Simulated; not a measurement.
**triplet InF at 6 levels**

Aim: a comparison of 6 runs (UHF/3-21G, UHF/def2-TZVPP, U-wB97M-V/def2-TZVPP, UHSE06/def2-TZVPP, UPBE/def2-TZVPP, RPA@PBE0/def2-TZVPP) of triplet InF. 

Program for the calculation: unnamed code.

36 further runs of the same task are left out: 36 set aside as unsound or not needed.

### Step 1. The molecule

InF: 2 atoms, total charge 0, spin state triplet. As SMILES of the parent species, `[F][In]`. The coordinates come from a PBE0-D4/def2-TZVP relaxation. That shape belongs to the parent species and isn't relaxed for this state.

Bond lengths: F1–In2 1.994 Å.

### Step 2. The energy at UHF/3-21G (run 1)

job.yaml reads:

```yaml
crystal:
  periodic: [false, false, false]
  atoms:
    - {symbol: F, position_ang: [0.000000, 0.000000, 0.015910]}
    - {symbol: In, position_ang: [-0.000000, -0.000000, 2.009580]}
basis:
  gaussian:
    orbitals: 3-21G-spherical.json
magnetization:
  spin_polarized: true
  initial_magnetization: 2
hamiltonian:
  xc: hf
accuracy: high
output:
  orbitals: {seedname: orbitals}
```

The basis set 3-21G is read from a file made from the Basis Set Exchange's data (not shown).

Command:

```sh
$ dft run job.yaml --threads 1 --pin off --max-ram 3480MiB --events-out events.jsonl --progress --plain --runs-dir runs
```

What it wrote:

```text
Warning: RAYON_NUM_THREADS=1 ignored (pool sized by the plan → 1); use --threads N
Functional definition: HF
  name "HF"
  exchange = exact_x
  correlation = 0
723 factors; integrals over basis functions are off by at most 4.6e-9 eV
mean field evaluation 1: about -158194.0818 eV, gradient 1.9e1 eV
mean field evaluation 2: about -158194.1097 eV, gradient 1.9e1 eV
mean field evaluation 4: about -158195.8034 eV, gradient 1.9e0 eV
mean field evaluation 8: about -158195.8896 eV, gradient 2.0e-1 eV
mean field evaluation 16: about -158195.8920 eV, gradient 5.6e-8 eV
mean field evaluation 32: about -158193.6955 eV, gradient 5.3e-1 eV
mean field -158195.89195214 eV, -5813.5918002143 hartree, gradient 5.6e-8 eV, S^2 2.004794; 0 other end points of the search recorded, 0 dependent functions left out
reference -158195.89195214 eV, -5813.5918002143 hartree; 30, 28 occupied and 10, 12 virtual orbitals, 723 factors
Total energy: -158195.89195214 eV, -5813.5918002143 hartree
```

Run time: 1.1 s. Hardware: 1 thread of Arm Neoverse V1, shared host; peak memory 0.11 GiB.

### Step 3. A single-point energy at UHF/def2-TZVPP (core potential) (run 2)

input.yaml reads:

```yaml
crystal:
  periodic: [false, false, false]
  atoms:
    - symbol: F
      position_ang: [0.000000, 0.000000, 0.015910]
    - symbol: In
      position_ang: [-0.000000, -0.000000, 2.009580]
basis:
  gaussian:
    orbitals: def2-TZVPP
hamiltonian:
  xc: hf
magnetization:
  spin_polarized: true
  initial_magnetization: 2
output: {orbitals: {seedname: orbitals}}
accuracy: high
```

Command:

```sh
$ dft run input.yaml --threads 1 --pin off --max-ram 3480MiB --events-out events.jsonl --progress --plain --runs-dir runs
```

What it wrote:

```text
Warning: RAYON_NUM_THREADS=1 ignored (pool sized by the plan → 1); use --threads N
[... 4 set-up lines as earlier in the session ...]
1346 factors; integrals over basis functions are off by at most 3.4e-9 eV
mean field evaluation 1: about -7852.3092 eV, gradient 2.1e1 eV
mean field evaluation 2: about -7852.3123 eV, gradient 2.1e1 eV
mean field evaluation 4: about -7854.4900 eV, gradient 2.5e0 eV
mean field evaluation 8: about -7854.6621 eV, gradient 1.7e-1 eV
mean field evaluation 16: about -7851.0727 eV, gradient 1.9e1 eV
mean field evaluation 32: about -7854.6147 eV, gradient 1.2e0 eV
mean field -7854.66073789 eV, -288.6534580373 hartree, gradient 2.2e-8 eV, S^2 2.006296; 0 other end points of the search recorded, 0 dependent functions left out
reference -7854.66073789 eV, -288.6534580373 hartree; 16, 14 occupied and 65, 67 virtual orbitals, 1346 factors
Total energy: -7854.66073789 eV, -288.6534580373 hartree
```

Run time: 3 s. Hardware: 1 thread of Arm Neoverse V1, shared host; peak memory 0.19 GiB.

Runs 3 to 5 aren't shown in full; the table further down has their settings and results.

### Step 4. A single-point energy at RPA@PBE0/def2-TZVPP (core potential) (run 6)

Edit input.yaml of step 3 so:

```diff
@@ -10,4 +10,2 @@
     orbitals: def2-TZVPP
-hamiltonian:
-  xc: hf
 magnetization:
@@ -15,3 +13,7 @@
   initial_magnetization: 2
-output: {orbitals: {seedname: orbitals}}
+hamiltonian:
+  xc: pbe0
+correlation:
+  method: rpa
+  frozen_orbitals: {F: 1, In: 4}
 accuracy: high
```

Command:

```sh
$ dft run input.yaml --threads 1 --pin off --max-ram 3480MiB --events-out events.jsonl --progress --plain --runs-dir runs
```

What it wrote, cut to the lines that bear on the results:

```text
Warning: RAYON_NUM_THREADS=1 ignored (pool sized by the plan → 1); use --threads N
Functional definition: PBE0
  name "PBE0"
[...]
1346 factors; integrals over basis functions are off by at most 3.4e-9 eV
[...]
mean field -7887.28458035 eV, -289.8523621342 hartree, gradient 8.1e-8 eV, S^2 2.004443; 1 other end points of the search recorded, 0 dependent functions left out
5 core orbitals not correlated: weight in the atoms' cores, before any rotation towards them, 1.000 or more for the frozen orbitals, at most 0.000 for the correlated occupied ones
reference -7854.04668705 eV, -288.6308920852 hartree; 11, 9 occupied and 65, 67 virtual orbitals, 1346 factors
Total energy: -7871.85768052 eV, -289.2854340222 hartree
```

It took 14 s on 1 thread of Arm Neoverse V1, shared host; peak memory 0.32 GiB.

### Step 5. The series

```csv
run,level,core potential,frozen core orbitals,energy (Eh),HOMO energy (eV),⟨S²⟩,wall time
1,UHF/3-21G,none,–,-5813.591800,-5.90,2.005,1.1 s
2,UHF/def2-TZVPP (core potential),def2-TZVPP,–,-288.653458,-6.54,2.006,3 s
3,U-wB97M-V/def2-TZVPP (core potential),def2-TZVPP,–,-289.868973,-5.96,2.005,48 s
4,UHSE06/def2-TZVPP (core potential),def2-TZVPP,–,-289.847302,-3.77,2.004,10 s
5,UPBE/def2-TZVPP (core potential),def2-TZVPP,–,-289.857276,-3.23,2.002,16 s
6,RPA@PBE0/def2-TZVPP (core potential),def2-TZVPP,5,-289.285434,–,2.004,14 s
```

### Step 6. Summary of results

| quantity | value |
| --- | --- |
| run 6: total energy | -289.28543 Eh |
| run 6: RPA correlation energy (valence) | -654.5 mEh |
| run 6: ⟨S²⟩ of the reference determinant | 2.004 |

**Reading.** Totals of different functionals can't be ranked against each other. Some runs of one species differ in core potentials or relativity; totals across that change don't compare. In run 1 relativity is left out where basis or elements ask for it. All runs together took 92 s, the longest 48 s.
